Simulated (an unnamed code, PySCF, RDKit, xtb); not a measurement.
# Which structure has the formula C2H7FInO+?, part 2 of 2

Only the formula C2H7FInO+ is given (charge +1). Aim: find the structure of lowest free energy at 298.15 K, then its properties.

xtb, the unnamed code and PySCF; isolated molecules.

### 11 c684b at MP2/def2-TZVPP

Contents of input.yaml:

```yaml
crystal:
  periodic: [false, false, false]
  atoms:
    - {symbol: C, position_ang: [-1.752729, -0.202773, -0.400086]}
    - {symbol: C, position_ang: [-0.810549, 0.869787, -0.917888]}
    - {symbol: F, position_ang: [2.140628, 1.235024, 1.865396]}
    - {symbol: In, position_ang: [0.878719, 1.277960, 0.383305]}
    - {symbol: O, position_ang: [2.330076, 2.883546, -0.339231]}
    - {symbol: H, position_ang: [-1.268753, -1.192515, -0.295022]}
    - {symbol: H, position_ang: [-2.567876, -0.318377, -1.147390]}
    - {symbol: H, position_ang: [-2.231732, 0.066459, 0.560608]}
    - {symbol: H, position_ang: [-1.273341, 1.873191, -1.014749]}
    - {symbol: H, position_ang: [-0.307864, 0.611102, -1.872235]}
    - {symbol: H, position_ang: [2.449506, 3.491226, -1.095384]}
    - {symbol: H, position_ang: [3.069392, 3.021083, 0.290684]}
basis:
  gaussian: {orbitals: def2-TZVPP}
total_charge: 1
correlation: {method: mp2, frozen_orbitals: {In: 4, F: 1, O: 1, H: 0, C: 1}}
```

On the command line:

```bash
dft run input.yaml --threads 2 --pin off --max-ram 4350MiB --events-out events.jsonl --progress --plain --runs-dir runs
```

What it wrote (excerpt; [...] marks lines left out):

```text
Warning: RAYON_NUM_THREADS=2 ignored (pool sized by the plan → 2); use --threads N
Functional definition: HF
  name "HF"
[...]
1811 factors; integrals over basis functions are off by at most 1.1e-3 eV
[...]
mean field -12061.37997101 eV, -443.2475384377 hartree, gradient 2.4e-6 eV, S^2 0.000000; 0 other end points of the search recorded, 0 dependent functions left out
8 core orbitals not correlated: weight in the atoms' cores, before any rotation towards them, 1.000 or more for the frozen orbitals, at most 0.000 for the correlated occupied ones
reference -12061.37997101 eV, -443.2475384377 hartree; 20, 20 occupied and 244, 244 virtual orbitals, 1811 factors
second order -30.74014160 eV of doubles, -0.00000000 eV of singles
Total energy: -12092.12011261 eV, -444.3772178050 hartree
```

Wall time 9.9 s (2 threads of Intel Xeon Platinum 8259CL at 2.50GHz (Skylake/Cascade Lake), shared host); peak memory 0.73 GiB.

### 12 c857d at CCSD(T)/def2-SVP

Contents of input.yaml:

```yaml
crystal:
  periodic: [false, false, false]
  atoms:
    - {symbol: C, position_ang: [-2.289732, 0.281270, -1.748173]}
    - {symbol: C, position_ang: [1.689254, 0.249396, 0.177448]}
    - {symbol: F, position_ang: [0.973382, -1.996050, -3.066920]}
    - {symbol: In, position_ang: [0.994767, -0.810587, -1.527726]}
    - {symbol: O, position_ang: [-1.125359, -0.484004, -2.156827]}
    - {symbol: H, position_ang: [-2.590176, 0.974000, -2.557928]}
    - {symbol: H, position_ang: [-2.001113, 0.862493, -0.854267]}
    - {symbol: H, position_ang: [-3.121019, -0.403421, -1.491284]}
    - {symbol: H, position_ang: [-1.301802, -1.032272, -2.952022]}
    - {symbol: H, position_ang: [2.699336, -0.130862, 0.415010]}
    - {symbol: H, position_ang: [1.711150, 1.320876, -0.095919]}
    - {symbol: H, position_ang: [0.973685, 0.049251, 0.996428]}
basis:
  gaussian:
    orbitals: def2-SVP
total_charge: 1
correlation:
  method: ccsd_t
  frozen_orbitals: {In: 4, F: 1, O: 1, H: 0, C: 1}
```

On the command line:

```bash
dft run input.yaml --threads 2 --pin off --max-ram 4350MiB --events-out events.jsonl --progress --plain --runs-dir runs
```

What it wrote (excerpt; [...] marks lines left out):

```text
Warning: RAYON_NUM_THREADS=2 ignored (pool sized by the plan → 2); use --threads N
[... 2 set-up lines as earlier in the session ...]
[...]
1255 factors; integrals over basis functions are off by at most 1.2e-3 eV
[...]
mean field -12052.57669390 eV, -442.9240239710 hartree, gradient 2.1e-6 eV, S^2 0.000000; 0 other end points of the search recorded, 0 dependent functions left out
8 core orbitals not correlated: weight in the atoms' cores, before any rotation towards them, 1.000 or more for the frozen orbitals, at most 0.000 for the correlated occupied ones
reference -12052.57669390 eV, -442.9240239710 hartree; 20, 20 occupied and 89, 89 virtual orbitals, 1255 factors
second order -20.32350516 eV of doubles, -0.00000000 eV of singles
cycle   1  -20.85167512 eV  change   -5.3e-1 eV  update   1.2e-1
[...]
cycle   9  -21.52996054 eV  change    1.7e-5 eV  update   3.0e-5
perturbative correction -0.51862026 eV, -0.0190589430 hartree
Total energy: -12074.62527470 eV, -443.7342943704 hartree
```

It took 20 s on 2 threads of Intel Xeon Platinum 8259CL at 2.50GHz (Skylake/Cascade Lake), shared host; peak memory 0.76 GiB.

### 13 Putting it together

Energies in kcal/mol from c684b; G adds the thermal terms to the CCSD(T)/def2-SVP + MP2/def2-TZVPP - MP2/def2-SVP energy. The columns left of the relaxed level are at the tight-binding geometries.

| label | SMILES | spin | GFN2-xTB | HF/STO-3G | r2SCAN-D4/def2-SVP | PBE-D3(BJ)/def2-SVP | HF/def2-SVP | MP2/def2-SVP | CCSD(T)/def2-SVP + MP2/def2-TZVPP - MP2/def2-SVP | G | share at equilibrium | T1 |
| --- | --- | --- | --- | --- | --- | --- | --- | --- | --- | --- | --- | --- |
| c684b | C[CH2][In]([OH2+])[F] | singlet | 0.0 | 0.0 | 0.0 | 0.0 | 0.0 | 0.0 | 0.0 | 0.0 | 100.0 % | 0.013 |
| c857d | C[OH+][In]([CH3])[F] | singlet | 14.4 | -25.0 | 5.3 | 8.6 | 3.9 | 8.3 | 8.1 | 7.3 | < 0.1 % | 0.013 |
| c435d | CC[OH+][InH][F] | singlet | 18.5 | -30.3 | 10.3 | 15.2 | 9.4 | 14.4 | 17.9 | 18.3 | < 0.1 % | 0.013 |

Lowest found: c684b, `C[CH2][In]([OH2+])[F]`, a singlet of point group Cs. Bond lengths: C1–C2 1.519 Å, C2–In4 2.171 Å, F3–In4 1.947 Å, In4–O5 2.282 Å, C1–H6 1.107 Å, C1–H7 1.112 Å, C1–H8 1.107 Å, C2–H9 1.109 Å, C2–H10 1.109 Å, O5–H11 0.977 Å, O5–H12 0.981 Å. Some angles: C1–C2–In4 114.3°, C2–In4–F3 163.0°, C2–In4–O5 115.9°, F3–In4–O5 81.0°, C1–C2–H9 114.2°, C1–C2–H10 114.2°, In4–C2–H9 101.9°, In4–C2–H10 101.9°, C2–C1–H6 113.1°, C2–C1–H7 107.4°.

```xyz
12

C    -1.7527   -0.2028   -0.4001
C    -0.8105    0.8698   -0.9179
F     2.1406    1.2350    1.8654
In    0.8787    1.2780    0.3833
O     2.3301    2.8835   -0.3392
H    -1.2688   -1.1925   -0.2950
H    -2.5679   -0.3184   -1.1474
H    -2.2317    0.0665    0.5606
H    -1.2733    1.8732   -1.0147
H    -0.3079    0.6111   -1.8722
H     2.4495    3.4912   -1.0954
H     3.0694    3.0211    0.2907
```

### 14 Density, orbitals and dipole (PBE0/def2-SVPD)

Contents of input.yaml:

```yaml
crystal:
  periodic: [false, false, false]
  atoms:
    - symbol: C
      position_ang: [-1.752729, -0.202773, -0.400086]
    - symbol: C
      position_ang: [-0.810549, 0.869787, -0.917888]
    - symbol: F
      position_ang: [2.140628, 1.235024, 1.865396]
    - symbol: In
      position_ang: [0.878719, 1.277960, 0.383305]
    - symbol: O
      position_ang: [2.330076, 2.883546, -0.339231]
    - symbol: H
      position_ang: [-1.268753, -1.192515, -0.295022]
    - symbol: H
      position_ang: [-2.567876, -0.318377, -1.147390]
    - symbol: H
      position_ang: [-2.231732, 0.066459, 0.560608]
    - symbol: H
      position_ang: [-1.273341, 1.873191, -1.014749]
    - symbol: H
      position_ang: [-0.307864, 0.611102, -1.872235]
    - symbol: H
      position_ang: [2.449506, 3.491226, -1.095384]
    - symbol: H
      position_ang: [3.069392, 3.021083, 0.290684]
basis:
  gaussian: {orbitals: def2-SVPD}
total_charge: 1
magnetization: {spin_polarized: false}
output: {forces: true, orbitals: {seedname: orbitals}}
hamiltonian: {xc: pbe0}
```

On the command line:

```bash
dft run input.yaml --threads 2 --pin off --max-ram 4350MiB --events-out events.jsonl --progress --plain --runs-dir runs
```

What it wrote (excerpt; [...] marks lines left out):

```text
Warning: RAYON_NUM_THREADS=2 ignored (pool sized by the plan → 2); use --threads N
Functional definition: PBE0
  name "PBE0"
[...]
1825 factors; integrals over basis functions are off by at most 1.1e-3 eV
[...]
mean field -12108.15523424 eV, -444.9664976560 hartree, gradient 2.5e-5 eV, S^2 0.000000; 0 other end points of the search recorded, 0 dependent functions left out
[...]
Atom 7 at    -2.231732     0.066459     0.560608 Å, force     0.154887    -0.071524    -0.266586 eV/Å
Atom 8 at    -1.273341     1.873191    -1.014749 Å, force     0.083783    -0.307171     0.001558 eV/Å
Atom 9 at    -0.307864     0.611102    -1.872235 Å, force    -0.193085     0.054615     0.247349 eV/Å
Atom 10 at     2.449506     3.491226    -1.095384 Å, force    -0.129715    -0.417655     0.466000 eV/Å
Atom 11 at     3.069392     3.021083     0.290684 Å, force    -0.453559    -0.102626    -0.359791 eV/Å
Dipole moment:    -0.166842     0.474311    -0.882983 e Å
```

Wall time 9 s (2 threads of Intel Xeon Platinum 8259CL at 2.50GHz (Skylake/Cascade Lake), shared host); peak memory 0.54 GiB.

### 15 Frequencies after a tight-binding relaxation (GFN2-xTB)

Contents of start.xyz:

```xyz
12
c684b
C     -1.752729    -0.202773    -0.400086
C     -0.810549     0.869787    -0.917888
F      2.140628     1.235024     1.865396
In     0.878719     1.277960     0.383305
O      2.330076     2.883546    -0.339231
H     -1.268753    -1.192515    -0.295022
H     -2.567876    -0.318377    -1.147390
H     -2.231732     0.066459     0.560608
H     -1.273341     1.873191    -1.014749
H     -0.307864     0.611102    -1.872235
H      2.449506     3.491226    -1.095384
H      3.069392     3.021083     0.290684
```

On the command line:

```bash
xtb start.xyz --gfn 2 --ohess tight --chrg 1
```

What it wrote (excerpt; [...] marks lines left out):

```text
[...]
         ::                     SUMMARY                     ::
         :::::::::::::::::::::::::::::::::::::::::::::::::::::
         :: total energy             -17.489292818521 Eh    ::
         :: gradient norm              0.000487910846 Eh/a0 ::
         :: HOMO-LUMO gap              2.090383820008 eV    ::
         ::.................................................::
         :: SCC energy               -17.626608326080 Eh    ::
         :: -> isotropic ES            0.129026646384 Eh    ::
         :: -> anisotropic ES         -0.014183353017 Eh    ::
         :: -> anisotropic XC          0.005723243406 Eh    ::
         :: -> dispersion             -0.004477470583 Eh    ::
         :: repulsion energy           0.137315507559 Eh    ::
         :: add. restraining           0.000000000000 Eh    ::
         :: total charge               1.000000000000 e     ::
         :::::::::::::::::::::::::::::::::::::::::::::::::::::
[...]
          | TOTAL ENERGY              -17.489292818446 Eh   |
          | TOTAL ENTHALPY            -17.394082097053 Eh   |
          | TOTAL FREE ENERGY         -17.440808986306 Eh   |
          | GRADIENT NORM               0.000487868822 Eh/α |
[...]
```

### 16 Electronic excitations (TD-PBE0/def2-SVPD)

An in-house driver calls PySCF's response routines at TD-PBE0/def2-SVPD; it has no typed input.

What it wrote:

```text
coarse grid: 46232 points
cycle   1  E = -443.9007288221  dE = -2.022e+01  |g| = 2.081e+00  |ddm| = 1.616e+01
cycle   2  E = -439.8811694012  dE =  4.020e+00  |g| = 3.932e+00  |ddm| = 1.391e+01
cycle   3  E = -444.6392325864  dE = -4.758e+00  |g| = 1.267e+00  |ddm| = 8.590e+00
cycle   4  E = -444.9601053601  dE = -3.209e-01  |g| = 1.414e-01  |ddm| = 1.317e+00
cycle   5  E = -444.9645480545  dE = -4.443e-03  |g| = 1.000e-01  |ddm| = 3.983e-01
cycle   6  E = -444.9661257648  dE = -1.578e-03  |g| = 4.729e-02  |ddm| = 1.169e-01
cycle   7  E = -444.9666425568  dE = -5.168e-04  |g| = 1.113e-02  |ddm| = 5.365e-02
cycle   8  E = -444.9666660579  dE = -2.350e-05  |g| = 3.759e-03  |ddm| = 1.469e-02
cycle   9  E = -444.9666696410  dE = -3.583e-06  |g| = 7.902e-04  |ddm| = 5.434e-03
final grid: 96880 points
cycle  10  E = -444.9665333848  dE = -2.414e-07  |g| = 7.961e-04  |ddm| = 3.918e-03
cycle  11  E = -444.9665333334  dE =  5.146e-08  |g| = 9.504e-04  |ddm| = 1.972e-03
cycle  12  E = -444.9665335347  dE = -2.013e-07  |g| = 1.688e-04  |ddm| = 1.013e-03
cycle  13  E = -444.9665335398  dE = -5.093e-09  |g| = 3.291e-05  |ddm| = 1.674e-04
cycle  14  E = -444.9665335400  dE = -2.245e-10  |g| = 6.694e-06  |ddm| = 4.125e-05
converged SCF energy = -444.9665335400

Static polarisability (au): isotropic 62.925, principal 45.535 55.556 87.684

Singlet excitations
state   eV       nm        f      main configurations
  1   6.0587    204.6   0.42161   H->L 0.91
  2   6.3867    194.1   0.01533   H->L+1 0.54, H-1->L 0.26, H-2->L 0.18
  3   6.4902    191.0   0.02527   H-1->L 0.55, H->L+1 0.39
  4   6.5408    189.6   0.01721   H-3->L 0.96
  5   6.5781    188.5   0.01522   H-2->L 0.75, H-1->L 0.18
  6   7.2897    170.1   0.12245   H->L+2 0.95
  7   7.5352    164.5   0.01429   H-5->L 0.74, H-1->L+1 0.17
  8   7.5768    163.6   0.00000   H-3->L+1 0.99

Triplet excitations (Tamm-Dancoff, eV): 4.3929 5.6960 6.0887
```

The roots found:

| excited state | energy (eV) | strength |
| --- | --- | --- |
| 1 | 6.059 | 0.4216 |
| 2 | 6.387 | 0.0153 |
| 3 | 6.490 | 0.0253 |
| 4 | 6.541 | 0.0172 |
| 5 | 6.578 | 0.0152 |
| 6 | 7.290 | 0.1225 |
| 7 | 7.535 | 0.0143 |
| 8 | 7.577 | 0.0000 |

### 17 One electron fewer at the same geometry (PBE0/def2-SVPD)

Contents of input.yaml:

```yaml
crystal:
  periodic: [false, false, false]
  atoms:
    - {symbol: C, position_ang: [-1.752729, -0.202773, -0.400086]}
    - {symbol: C, position_ang: [-0.810549, 0.869787, -0.917888]}
    - {symbol: F, position_ang: [2.140628, 1.235024, 1.865396]}
    - {symbol: In, position_ang: [0.878719, 1.277960, 0.383305]}
    - {symbol: O, position_ang: [2.330076, 2.883546, -0.339231]}
    - {symbol: H, position_ang: [-1.268753, -1.192515, -0.295022]}
    - {symbol: H, position_ang: [-2.567876, -0.318377, -1.147390]}
    - {symbol: H, position_ang: [-2.231732, 0.066459, 0.560608]}
    - {symbol: H, position_ang: [-1.273341, 1.873191, -1.014749]}
    - {symbol: H, position_ang: [-0.307864, 0.611102, -1.872235]}
    - {symbol: H, position_ang: [2.449506, 3.491226, -1.095384]}
    - {symbol: H, position_ang: [3.069392, 3.021083, 0.290684]}
basis:
  gaussian:
    orbitals: def2-SVPD
total_charge: 2
magnetization:
  spin_polarized: true
  initial_magnetization: 1
hamiltonian:
  xc: {name: PBE0}
```

On the command line:

```bash
dft run input.yaml --threads 2 --pin off --max-ram 4350MiB --events-out events.jsonl --progress --plain --runs-dir runs
```

What it wrote (excerpt; [...] marks lines left out):

```text
Warning: RAYON_NUM_THREADS=2 ignored (pool sized by the plan → 2); use --threads N
[... 2 set-up lines as earlier in the session ...]
[...]
1571 factors; their error is unknown
[...]
mean field -12092.63790077 eV, -444.3962461688 hartree, gradient 2.7e-5 eV, S^2 0.756546; 4 other end points of the search recorded, 0 dependent functions left out
reference -12092.63794929 eV, -444.3962479520 hartree; 28, 27 occupied and 146, 147 virtual orbitals, 1571 factors
Total energy: -12092.63794929 eV, -444.3962479520 hartree
```

It took 12 s on 2 threads of Intel Xeon Platinum 8259CL at 2.50GHz (Skylake/Cascade Lake), shared host; peak memory 0.61 GiB.

Difference from the parent: 15.52 eV.

### 18 One electron more at the same geometry (PBE0/def2-SVPD)

Edit input.yaml of step 17 so:

```diff
@@ -18,3 +18,6 @@
     orbitals: def2-SVPD
-total_charge: 2
+hamiltonian:
+  xc: pbe0
+scf:
+  lower_state_search: "off"
 magnetization:
@@ -22,3 +25 @@
   initial_magnetization: 1
-hamiltonian:
-  xc: {name: PBE0}
```

On the command line:

```bash
dft run input.yaml --threads 2 --pin off --max-ram 4350MiB --events-out events.jsonl --progress --plain --runs-dir runs
```

What it wrote (excerpt; [...] marks lines left out):

```text
Warning: RAYON_NUM_THREADS=2 ignored (pool sized by the plan → 2); use --threads N
[... 2 set-up lines as earlier in the session ...]
[...]
1571 factors; their error is unknown
[...]
mean field -12113.19082968 eV, -445.1515523750 hartree, gradient 6.5e-6 eV, S^2 0.754685; 0 other end points of the search recorded, 0 dependent functions left out
reference -12113.19089620 eV, -445.1515548195 hartree; 29, 28 occupied and 145, 146 virtual orbitals, 1571 factors
Total energy: -12113.19089620 eV, -445.1515548195 hartree
Checks for a lower state left out: stability, starts, cluster_reference, orbital_swaps, neighbouring_geometries, increment
```

It took 6.9 s on 2 threads of Intel Xeon Platinum 8259CL at 2.50GHz (Skylake/Cascade Lake), shared host; peak memory 0.55 GiB.

Parent less the species with the added electron: 5.04 eV.

### 19 The triplet at the same geometry (PBE0/def2-SVPD)

Edit input.yaml of step 18 so:

```diff
@@ -16,10 +16,5 @@
 basis:
-  gaussian:
-    orbitals: def2-SVPD
-hamiltonian:
-  xc: pbe0
-scf:
-  lower_state_search: "off"
-magnetization:
-  spin_polarized: true
-  initial_magnetization: 1
+  gaussian: {orbitals: def2-SVPD}
+total_charge: 1
+magnetization: {spin_polarized: true, initial_magnetization: 2}
+hamiltonian: {xc: pbe0}
```

On the command line:

```bash
dft run input.yaml --threads 2 --pin off --max-ram 4350MiB --events-out events.jsonl --progress --plain --runs-dir runs
```

What it wrote (excerpt; [...] marks lines left out):

```text
Warning: RAYON_NUM_THREADS=2 ignored (pool sized by the plan → 2); use --threads N
[... 2 set-up lines as earlier in the session ...]
[...]
1571 factors; their error is unknown
[...]
mean field -12103.71575971 eV, -444.8033499761 hartree, gradient 1.7e-5 eV, S^2 2.005775; 2 other end points of the search recorded, 0 dependent functions left out
reference -12103.71580769 eV, -444.8033517392 hartree; 29, 27 occupied and 145, 147 virtual orbitals, 1571 factors
Total energy: -12103.71580769 eV, -444.8033517392 hartree
```

Wall time 13 s (2 threads of Intel Xeon Platinum 8259CL at 2.50GHz (Skylake/Cascade Lake), shared host); peak memory 0.62 GiB.

It lies 4.44 eV above the singlet.

### 20 Summary of results

The summary covers parts 1 to 2.

| quantity | value |
| --- | --- |
| lowest structure found | C[CH2][In]([OH2+])[F], singlet, Cs |
| next finalist | C[OH+][In]([CH3])[F], singlet, 7.3 kcal/mol higher in G |
| share at equilibrium, among the finalists | 100.0 % |
| funnel | 86 starts, 62 minima at GFN2-xTB, 9 screening runs, 2 rescued, 6 relaxed, 3 ranked |
| harmonic wavenumbers, lowest and highest (PBE-D3(BJ)/def2-SVP) | 15 and 3754 cm⁻¹ |
| rotational constants, same geometry | 0.1868, 0.05429, 0.04277 cm⁻¹ |
| HOMO energy (PBE0/def2-SVPD) | -13.44 eV |
| LUMO energy (PBE0/def2-SVPD) | -6.82 eV |
| HOMO–LUMO gap (PBE0/def2-SVPD) | 6.62 eV |
| lowest excitation (TD-PBE0/def2-SVPD) | 6.06 eV (f = 0.422) |
| lowest triplet excitation, same level, Tamm-Dancoff | 4.39 eV |
| vertical ionisation energy | 15.52 eV |
| vertical recombination energy (electron added) | 5.04 eV |
| vertical triplet less singlet | +4.44 eV |

**Reading.** `C[CH2][In]([OH2+])[F]` comes out lowest. Among the finalists first place is clear (7.3 kcal/mol); structures outside the list aren't covered. GFN2-xTB, r2SCAN-D4/def2-SVP, PBE-D3(BJ)/def2-SVP, HF/def2-SVP and MP2/def2-SVP already put its bonding pattern lowest among the structures in one piece; HF/STO-3G favours the singlet CC[OH+][InH][F]. Spin-orbit coupling, which matters for elements this heavy, is left out. 2 minima inside the window were never screened. The search is not exhaustive (a finite list of starts, one conformer a finalist), so a lower isomer can't be ruled out. Patterns outside the rules of the enumeration were met only by chance.
